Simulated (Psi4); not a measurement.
# U-wB97X-D/aug-cc-pVDZ (sweep point 5) run of GaH2O (SMILES [O][GaH2])

What is the vertical ionisation energy of GaH2O at U-wB97X-D/aug-cc-pVDZ (sweep point 5)? Input form: a Python script.

The results are computed with Psi4 1.11.

4 further runs of the same task are left out: 4 set aside as unsound or not needed.

## 1. The system as given

GaH2O has 4 atoms, charge 0, and is taken as a doublet. SMILES: `[O][GaH2]`. The coordinates come from a PBE0-D4/def2-TZVP relaxation.

Bond lengths: O1–Ga2 1.794 Å, Ga2–H3 1.556 Å, Ga2–H4 1.556 Å. Angles: O1–Ga2–H3 114.9°, O1–Ga2–H4 114.9°, H3–Ga2–H4 130.2°.

## 2. A single-point energy at U-wB97X-D/aug-cc-pVDZ (sweep point 5)

run.py reads:

```python
import psi4

psi4.set_memory('1600 MB')
psi4.set_num_threads(1)
psi4.set_output_file('run.log', False)

molecule = psi4.geometry("""
0 2
O     -0.885700    -0.494600     1.322100
Ga     0.078800     0.019500    -0.100900
H     -0.675200    -0.040800    -1.460300
H      1.537600     0.455600     0.218700
symmetry c1
""")

psi4.set_options({
    'basis': 'aug-cc-pVDZ',
    'reference': 'uks',
    'puream': True,
    'scf_type': 'pk',
    'dft_radial_points': 75,
    'dft_spherical_points': 302,
    'maxiter': 150,
})

result, w = psi4.energy("wb97x-d", molecule=molecule, return_wfn=True)
print(f'total energy {result:.8f} hartree = {result * 27.211386:.5f} eV')
```

On the command line:

```
$ python run.py
```

run.log:

```text
[...]
  Running in c1 symmetry.
[...]
  Nuclear repulsion =   97.412422056959187
[...]
  Multiplicity = 2
[...]
  Nalpha       = 21
  Nbeta        = 20
[...]
    Number of basis functions: 77
[...]
   @UKS iter   1: -2000.48731914375344   -3.56714e+00   1.48959e-02 ADIIS/DIIS
[...]
   @UKS iter  10: -2001.22007565300373   -2.20014e-08   4.09440e-07 DIIS
[...]
   @S^2 Observed:                7.555842023E-01
[...]
    Orbital Energies [Eh]
    ---------------------
    Alpha Occupied:
       1A   -372.877852     2A    -46.150405     3A    -40.883241
       4A    -40.879671     5A    -40.879640     6A    -19.317476
       7A     -5.657833     8A     -3.938508     9A     -3.929751
      10A     -3.928179    11A     -1.077482    12A     -0.971825
      13A     -0.970141    14A     -0.967893    15A     -0.965916
      16A     -0.950324    17A     -0.556482    18A     -0.492982
      19A     -0.436291    20A     -0.423760    21A     -0.403611
    Alpha Virtual:
      22A      0.000758    23A      0.032829    24A      0.035554
      25A      0.053276    26A      0.054193    27A      0.063305
[...]
  @UKS Final Energy: -2001.22007565300373
   => Energetics <=
    Nuclear Repulsion Energy =             97.4124220569591870
    One-Electron Energy =               -2981.6495819019592091
    Two-Electron Energy =                 945.5428981732248985
    DFT Exchange-Correlation Energy =     -62.5253939535603962
    Empirical Dispersion Energy =          -0.0004200276685265
    VV10 Nonlocal Energy =                  0.0000000000000000
    Total Energy =                      -2001.2200756530039598
[...]
 Multipole Moments:
 ------------------------------------------------------------------------------------
     Multipole            Electronic (a.u.)      Nuclear  (a.u.)        Total (a.u.)
 ------------------------------------------------------------------------------------
 L = 1.  Multiply by 2.5417464519 to convert [e a0] to [Debye]
 Dipole X            :          0.5866715           -0.1334359            0.4532356
 Dipole Y            :          0.3125375           -0.0709995            0.2415380
 Dipole Z            :         -0.8656348            0.1969126           -0.6687221
 Magnitude           :                                                    0.8431799
[...]
```

The script printed:

```text
total energy -2001.22007565 hartree = -54455.97195 eV
```

It took 27 s on 1 thread of Intel Xeon Platinum 8259CL at 2.50GHz (Skylake/Cascade Lake), shared host; peak memory 0.69 GiB.

## 3. The singlet cation, same level

job.py reads:

```python
import psi4

psi4.set_memory(1600000000)
psi4.set_num_threads(1)
psi4.set_output_file('psi4.out', False)

geom = psi4.geometry("""
1 1
O     -0.885700    -0.494600     1.322100
Ga     0.078800     0.019500    -0.100900
H     -0.675200    -0.040800    -1.460300
H      1.537600     0.455600     0.218700
units angstrom
symmetry c1
""")

options = {'basis': 'aug-cc-pVDZ', 'puream': True, 'scf_type': 'pk', 'dft_radial_points': 75, 'dft_spherical_points': 302}
psi4.set_options(options)

e = psi4.energy('wb97x-d', molecule=geom)
print('E =', round(e, 9))
```

On the command line:

```
$ python job.py
```

psi4.out:

```text
[...]
  Running in c1 symmetry.
[...]
  Nuclear repulsion =   97.412422056959187
[...]
  Multiplicity = 1
[...]
  Nalpha       = 20
  Nbeta        = 20
[...]
    Number of basis functions: 77
[...]
   @RKS iter   1: -1999.93693112004985   -3.01675e+00   1.66779e-02 ADIIS/DIIS
[...]
   @RKS iter   9: -2000.76537437893853   -6.37037e-07   7.62981e-07 DIIS
[...]
    Orbital Energies [Eh]
    ---------------------
    Doubly Occupied:
       1A   -373.173267     2A    -46.444862     3A    -41.177082
       4A    -41.174696     5A    -41.174631     6A    -19.656066
       7A     -5.949378     8A     -4.227658     9A     -4.221494
      10A     -4.221216    11A     -1.354200    12A     -1.262074
      13A     -1.259237    14A     -1.258170    15A     -1.256527
      16A     -1.238534    17A     -0.829994    18A     -0.716906
      19A     -0.709777    20A     -0.700333
[...]
  @RKS Final Energy: -2000.76537437893853
   => Energetics <=
    Nuclear Repulsion Energy =             97.4124220569591870
    One-Electron Energy =               -2969.5306135099572202
    Two-Electron Energy =                 933.6570997208467588
    DFT Exchange-Correlation Energy =     -62.3038626191188456
    Empirical Dispersion Energy =          -0.0004200276685265
    VV10 Nonlocal Energy =                  0.0000000000000000
    Total Energy =                      -2000.7653743789385317
[...]
 Multipole Moments:
 ------------------------------------------------------------------------------------
     Multipole            Electronic (a.u.)      Nuclear  (a.u.)        Total (a.u.)
 ------------------------------------------------------------------------------------
 L = 1.  Multiply by 2.5417464519 to convert [e a0] to [Debye]
 Dipole X            :          0.6348526           -0.1334359            0.5014166
 Dipole Y            :          0.3382411           -0.0709995            0.2672416
 Dipole Z            :         -0.9365843            0.1969126           -0.7396717
 Magnitude           :                                                    0.9327116
[...]
```

The script printed:

```text
E = -2000.765374379
```

It took 25 s on 1 thread of Intel Xeon Platinum 8259CL at 2.50GHz (Skylake/Cascade Lake), shared host; peak memory 0.69 GiB.

## 4. What came out

At U-wB97X-D/aug-cc-pVDZ (sweep point 5):

| quantity | value |
| --- | --- |
| doublet GaH2O: total energy | -2001.22008 Eh |
| doublet GaH2O: dipole moment | 2.14 D |
| doublet GaH2O: HOMO energy (highest over α and β) | -10.71 eV |
| doublet GaH2O: LUMO energy (lowest over α and β) | -2.11 eV |
| doublet GaH2O: dispersion energy | -1.10 kJ/mol |
| doublet GaH2O: ⟨S²⟩ | 0.756 |
| singlet cation: total energy | -2000.76537 Eh |
| singlet cation: HOMO energy | -19.06 eV |
| singlet cation: LUMO energy | -12.52 eV |
| singlet cation: HOMO–LUMO gap | 6.54 eV |
| singlet cation: dispersion energy | -1.10 kJ/mol |
| vertical ionisation energy (to the singlet cation) | 12.373 eV |

The vertical ionisation energy comes to 12.37 eV (285 kcal/mol). Only the singlet of the ionised species was computed; a triplet could lie lower.
